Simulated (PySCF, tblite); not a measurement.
# ZnI4 (-2): NMR shieldings, spin-spin couplings, relativistic core levels, part 2 of 2

tblite 0.8.0 and PySCF 2.14.0. Atoms count from 0.

## (6) Spin-spin couplings: PBE/pcJ-1 I:dyall-v2z Zn:dyall-v2z, spin–orbit

What the job is given:

```
{"job": {"kind": "hj", "xc": "PBE", "basis": {"default": "pcJ-1", "I": "dyall-v2z", "Zn": "dyall-v2z"}, "rel": "so", "atoms": [0]}, "charge": -2, "multiplicity": 1}
I     -1.116254    -2.189613    -1.117919
Zn     0.000728    -0.006607    -0.006156
I      2.606807     0.087576    -0.672819
I     -0.226501    -0.133045     2.672437
I     -1.231200     2.207719    -0.913443
```

Level: PBE/pcJ-1 I:dyall-v2z Zn:dyall-v2z indirect spin-spin coupling, X2C with spin-orbit coupling, screened-nuclear two-electron part, Gaussian nuclei, gas phase.

The program printed:

```text
spin-free SCF
coarse grid: 39544 points
cycle   1  E = -30256.8440020841  dE = -1.055e+00  |g| = 1.210e+00  |ddm| = 2.401e+00
cycle   2  E = -30256.4800175875  dE =  3.640e-01  |g| = 2.645e+00  |ddm| = 2.395e+00
cycle   3  E = -30256.9907720438  dE = -5.108e-01  |g| = 2.101e-01  |ddm| = 1.197e+00
cycle   4  E = -30256.9961480025  dE = -5.376e-03  |g| = 1.689e-01  |ddm| = 5.023e-01
cycle   5  E = -30257.0005375396  dE = -4.390e-03  |g| = 4.289e-02  |ddm| = 1.872e-01
cycle   6  E = -30257.0008166567  dE = -2.791e-04  |g| = 1.418e-02  |ddm| = 6.579e-02
cycle   7  E = -30257.0008768733  dE = -6.022e-05  |g| = 1.615e-03  |ddm| = 1.941e-02
cycle   8  E = -30257.0008770607  dE = -1.874e-07  |g| = 1.177e-04  |ddm| = 5.822e-04
final grid: 69216 points
cycle   9  E = -30257.0048315205  dE = -2.757e-05  |g| = 1.226e-02  |ddm| = 2.173e-03
cycle  10  E = -30257.0048314574  dE =  6.318e-08  |g| = 8.812e-04  |ddm| = 7.834e-04
cycle  11  E = -30257.0048310726  dE =  3.848e-07  |g| = 2.307e-03  |ddm| = 1.688e-03
cycle  12  E = -30257.0048315334  dE = -4.608e-07  |g| = 7.295e-05  |ddm| = 1.068e-03
cycle  13  E = -30257.0048315351  dE = -1.717e-09  |g| = 1.512e-05  |ddm| = 1.228e-04
converged SCF energy = -30257.0048315351
two-component SCF
cycle   1  E = -30253.2455320100  dE = -3.025e+04  |FDS-SDF| = 2.442e+02
cycle   2  E = -30261.9810322519  dE = -8.736e+00  |FDS-SDF| = 1.634e-01
cycle   3  E = -30261.9810411198  dE = -8.868e-06  |FDS-SDF| = 3.762e-02
cycle   4  E = -30261.9810081891  dE =  3.293e-05  |FDS-SDF| = 2.996e-02
cycle   5  E = -30261.9810678018  dE = -5.961e-05  |FDS-SDF| = 1.665e-02
cycle   6  E = -30261.9810889826  dE = -2.118e-05  |FDS-SDF| = 1.543e-03
cycle   7  E = -30261.9810892577  dE = -2.750e-07  |FDS-SDF| = 5.043e-04
cycle   8  E = -30261.9810893436  dE = -8.593e-08  |FDS-SDF| = 7.379e-05
cycle   9  E = -30261.9810893444  dE = -8.004e-10  |FDS-SDF| = 9.572e-06
converged, E = -30261.9810893444

Indirect spin-spin couplings
  i        j     bonds      J/Hz   K/1e19 T2/J   anisotropy/Hz
  0 127I    1  67Zn   1     -130.52     -860.27       157.2
  0 127I    2 127I    2      -37.63      -77.18       269.9
  0 127I    3 127I    2      -37.63      -77.19       261.3
  0 127I    4 127I    2      -37.32      -76.55       261.8
```

Wall time 4.2 min (2 threads of Arm Neoverse V2, shared host); peak memory 2.7 GiB.

In short:

```
                       quantity       value
energy from spin-orbit coupling  -4.9763 Eh
```

## (7) Relativistic core levels: PBE/pcJ-1 I:dyall-v2z Zn:dyall-v2z, spin–orbit

What the job is given:

```
{"job": {"kind": "hxps", "xc": "PBE", "basis": {"default": "pcJ-1", "I": "dyall-v2z", "Zn": "dyall-v2z"}, "rel": "so", "holes": [[0, "3d"], [0, "4d"]]}, "charge": -2, "multiplicity": 1}
I     -1.116254    -2.189613    -1.117919
Zn     0.000728    -0.006607    -0.006156
I      2.606807     0.087576    -0.672819
I     -0.226501    -0.133045     2.672437
I     -1.231200     2.207719    -0.913443
```

With the program's defaults for keys left out, this is: PBE/pcJ-1 I:dyall-v2z Zn:dyall-v2z core ionisation, delta-SCF with one localised hole, X2C with spin-orbit coupling, screened-nuclear two-electron part, Gaussian nuclei, gas phase.

The program printed:

```text
spin-free SCF
coarse grid: 39544 points
cycle   1  E = -30256.8440020841  dE = -1.055e+00  |g| = 1.210e+00  |ddm| = 2.401e+00
cycle   2  E = -30256.4800175875  dE =  3.640e-01  |g| = 2.645e+00  |ddm| = 2.395e+00
cycle   3  E = -30256.9907720438  dE = -5.108e-01  |g| = 2.101e-01  |ddm| = 1.197e+00
cycle   4  E = -30256.9961480025  dE = -5.376e-03  |g| = 1.689e-01  |ddm| = 5.023e-01
cycle   5  E = -30257.0005375396  dE = -4.390e-03  |g| = 4.289e-02  |ddm| = 1.872e-01
cycle   6  E = -30257.0008166567  dE = -2.791e-04  |g| = 1.418e-02  |ddm| = 6.579e-02
cycle   7  E = -30257.0008768733  dE = -6.022e-05  |g| = 1.615e-03  |ddm| = 1.941e-02
cycle   8  E = -30257.0008770607  dE = -1.874e-07  |g| = 1.177e-04  |ddm| = 5.822e-04
final grid: 69216 points
cycle   9  E = -30257.0048315205  dE = -2.757e-05  |g| = 1.226e-02  |ddm| = 2.173e-03
cycle  10  E = -30257.0048314574  dE =  6.318e-08  |g| = 8.812e-04  |ddm| = 7.834e-04
cycle  11  E = -30257.0048310726  dE =  3.848e-07  |g| = 2.307e-03  |ddm| = 1.688e-03
cycle  12  E = -30257.0048315334  dE = -4.608e-07  |g| = 7.295e-05  |ddm| = 1.068e-03
cycle  13  E = -30257.0048315351  dE = -1.717e-09  |g| = 1.512e-05  |ddm| = 1.228e-04
converged SCF energy = -30257.0048315351
two-component SCF
cycle   1  E = -30253.2455320100  dE = -3.025e+04  |FDS-SDF| = 2.442e+02
cycle   2  E = -30261.9810322519  dE = -8.736e+00  |FDS-SDF| = 1.634e-01
cycle   3  E = -30261.9810411198  dE = -8.868e-06  |FDS-SDF| = 3.762e-02
cycle   4  E = -30261.9810081891  dE =  3.293e-05  |FDS-SDF| = 2.996e-02
cycle   5  E = -30261.9810678018  dE = -5.961e-05  |FDS-SDF| = 1.665e-02
cycle   6  E = -30261.9810889826  dE = -2.118e-05  |FDS-SDF| = 1.543e-03
cycle   7  E = -30261.9810892577  dE = -2.750e-07  |FDS-SDF| = 5.043e-04
cycle   8  E = -30261.9810893436  dE = -8.593e-08  |FDS-SDF| = 7.379e-05
cycle   9  E = -30261.9810893444  dE = -8.004e-10  |FDS-SDF| = 9.572e-06
converged, E = -30261.9810893444

Field gradients (au) and densities at the nuclei (bohr^-3)
atom        Vxx        Vyy        Vzz        centre      nuclear mean
  0 I     -1.9918    -1.9966     3.9884     246305.189     238485.226
  1 Zn    -0.0006    -0.0017     0.0022      23181.560      23164.608
  2 I     -1.9875    -1.9915     3.9791     246305.187     238485.224
  3 I     -1.9925    -1.9957     3.9882     246305.188     238485.225
  4 I     -1.9931    -1.9978     3.9910     246305.187     238485.224
without picture change
  0 I                            4.3157                    538523.418
  2 I                            4.3055                    538523.414
  3 I                            4.3154                    538523.415
  4 I                            4.3185                    538523.413

Core orbital energies (eV)
atom   shell        mean    spread
  0 I  1s       -32906.450   0.000
  0 I  2s        -5076.535   0.000
  0 I  3s        -1017.382   0.000
  0 I  4s         -170.975   0.000
  0 I  2p1/2     -4761.533   0.000
  0 I  2p3/2     -4464.576   0.015
  0 I  3p1/2      -887.460   0.000
  0 I  3p3/2      -831.387   0.037
  0 I  4p1/2      -125.656   0.000
  0 I  4p3/2      -114.720   0.099
  0 I  3d3/2      -602.740   0.034
  0 I  3d5/2      -591.105   0.044
  0 I  4d3/2       -41.959   0.116
  0 I  4d5/2       -40.250   0.154
  1 Zn 1s        -9509.241   0.000
  1 Zn 2s        -1150.242   0.000
  1 Zn 3s         -122.158   0.000
  1 Zn 2p1/2     -1011.913   0.000
  1 Zn 2p3/2      -988.347   0.000
  1 Zn 3p1/2       -78.431   0.000
  1 Zn 3p3/2       -75.391   0.000
  2 I  1s       -32906.438   0.000
  2 I  2s        -5076.523   0.000
  2 I  3s        -1017.370   0.000
  2 I  4s         -170.963   0.000
  2 I  2p1/2     -4761.521   0.000
  2 I  2p3/2     -4464.564   0.015
  2 I  3p1/2      -887.447   0.000
  2 I  3p3/2      -831.375   0.037
  2 I  4p1/2      -125.643   0.000
  2 I  4p3/2      -114.708   0.099
  2 I  3d3/2      -602.728   0.034
  2 I  3d5/2      -591.093   0.044
  2 I  4d3/2       -41.947   0.116
  2 I  4d5/2       -40.238   0.153
  3 I  1s       -32906.452   0.000
  3 I  2s        -5076.537   0.000
  3 I  3s        -1017.384   0.000
  3 I  4s         -170.976   0.000
  3 I  2p1/2     -4761.535   0.000
  3 I  2p3/2     -4464.578   0.015
  3 I  3p1/2      -887.461   0.000
  3 I  3p3/2      -831.389   0.037
  3 I  4p1/2      -125.657   0.000
  3 I  4p3/2      -114.722   0.099
  3 I  3d3/2      -602.741   0.034
  3 I  3d5/2      -591.106   0.044
  3 I  4d3/2       -41.961   0.116
  3 I  4d5/2       -40.252   0.154
  4 I  1s       -32906.452   0.000
  4 I  2s        -5076.537   0.000
  4 I  3s        -1017.384   0.000
  4 I  4s         -170.977   0.000
  4 I  2p1/2     -4761.536   0.000
  4 I  2p3/2     -4464.578   0.015
  4 I  3p1/2      -887.462   0.000
  4 I  3p3/2      -831.389   0.037
  4 I  4p1/2      -125.658   0.000
  4 I  4p3/2      -114.722   0.099
  4 I  3d3/2      -602.742   0.034
  4 I  3d5/2      -591.107   0.044
  4 I  4d3/2       -41.961   0.116
  4 I  4d5/2       -40.253   0.153

hole in 3d5/2 of atom 0
cycle   1  E = -30238.7183127536  dE = -3.024e+04  |FDS-SDF| = 4.829e+00
cycle   2  E = -30238.6134121153  dE =  1.049e-01  |FDS-SDF| = 4.220e+00
cycle   3  E = -30239.3865343052  dE = -7.731e-01  |FDS-SDF| = 4.460e-01
cycle   4  E = -30239.3796581773  dE =  6.876e-03  |FDS-SDF| = 5.212e-01
cycle   5  E = -30239.4364872207  dE = -5.683e-02  |FDS-SDF| = 1.595e-01
cycle   6  E = -30239.4384774927  dE = -1.990e-03  |FDS-SDF| = 3.697e-02
cycle   7  E = -30239.4386558550  dE = -1.784e-04  |FDS-SDF| = 7.255e-03
cycle   8  E = -30239.4386702406  dE = -1.439e-05  |FDS-SDF| = 2.531e-03
cycle   9  E = -30239.4386716672  dE = -1.427e-06  |FDS-SDF| = 2.842e-04
cycle  10  E = -30239.4386716971  dE = -2.993e-08  |FDS-SDF| = 4.470e-05
converged, E = -30239.4386716971
hole in 4d5/2 of atom 0
cycle   1  E = -30260.0219000862  dE = -3.026e+04  |FDS-SDF| = 1.281e+00
cycle   2  E = -30259.9403865470  dE =  8.151e-02  |FDS-SDF| = 1.662e+00
cycle   3  E = -30260.2324954884  dE = -2.921e-01  |FDS-SDF| = 2.631e-01
cycle   4  E = -30260.2393256944  dE = -6.830e-03  |FDS-SDF| = 2.389e-01
cycle   5  E = -30260.2486201379  dE = -9.294e-03  |FDS-SDF| = 7.152e-02
cycle   6  E = -30260.2491660525  dE = -5.459e-04  |FDS-SDF| = 1.374e-02
cycle   7  E = -30260.2491992994  dE = -3.325e-05  |FDS-SDF| = 3.794e-03
cycle   8  E = -30260.2492030113  dE = -3.712e-06  |FDS-SDF| = 7.005e-04
cycle   9  E = -30260.2492031234  dE = -1.121e-07  |FDS-SDF| = 1.026e-04
cycle  10  E = -30260.2492031263  dE = -2.918e-09  |FDS-SDF| = 1.331e-05
converged, E = -30260.2492031263

Core binding energies (eV)
atom   line    delta-SCF   -orbital   splitting
  0 I  3d5/2     613.405     591.11    11.635
  0 I  4d5/2       47.11      40.25     1.709
```

Run time: 4.5 min. Hardware: 2 threads of Arm Neoverse V2, shared host; peak memory 3.2 GiB.

Key values:

```csv
quantity,value
energy from spin-orbit coupling,-4.9763 Eh
```

## (8) Results

This closing draws on all 2 parts.

```
                                                                                quantity                                                       value
                                               strongest single infrared mode (GFN2-xTB)                                         138 cm⁻¹, 49 km/mol
                                                            zero-point energy (GFN2-xTB)                                                1.1 kcal/mol
                                                                             point group                                                          Td
                                                    rotational constants (main isotopes)                                        0.21, 0.21, 0.21 GHz
energy from spin-orbit coupling (step 5, PBE/pcJ-1 I:dyall-v2z Zn:dyall-v2z, spin–orbit)                                                  -4.9763 Eh
                     shieldings (step 5, PBE/pcJ-1 I:dyall-v2z Zn:dyall-v2z, spin–orbit)  I0 5940.3, Zn1 2383.7, I2 5934.1, I3 5940.0, I4 5940.4 ppm
energy from spin-orbit coupling (step 6, PBE/pcJ-1 I:dyall-v2z Zn:dyall-v2z, spin–orbit)                                                  -4.9763 Eh
       largest reduced coupling (step 6, PBE/pcJ-1 I:dyall-v2z Zn:dyall-v2z, spin–orbit)                   I0–Zn1: J = -130.5 Hz, K = -860·10¹⁹ T²/J
        I0 3d5/2 binding energy (step 7, PBE/pcJ-1 I:dyall-v2z Zn:dyall-v2z, spin–orbit)                                    613.4 eV, 3d3/2 625.0 eV
        I0 4d5/2 binding energy (step 7, PBE/pcJ-1 I:dyall-v2z Zn:dyall-v2z, spin–orbit)                                      47.1 eV, 4d3/2 48.8 eV
energy from spin-orbit coupling (step 7, PBE/pcJ-1 I:dyall-v2z Zn:dyall-v2z, spin–orbit)                                                  -4.9763 Eh
```

**Reading.** All 9 modes are real, so the xTB geometry is a minimum. GFN2-xTB is a fitted tight-binding method: band positions and strengths are rough. Its intensities can rank the bands wrongly. Relaxing lowered the energy by 0.023 eV in 2 steps; the close pair that moved most is I0–Zn1, from 2.747 to 2.692 Å (PBE0/def2-SVP). No frequency check was run at this level, so the end point may be a saddle. In steps 5, 6, 7 the highest level lies above zero, so the outer electrons are held by the basis.
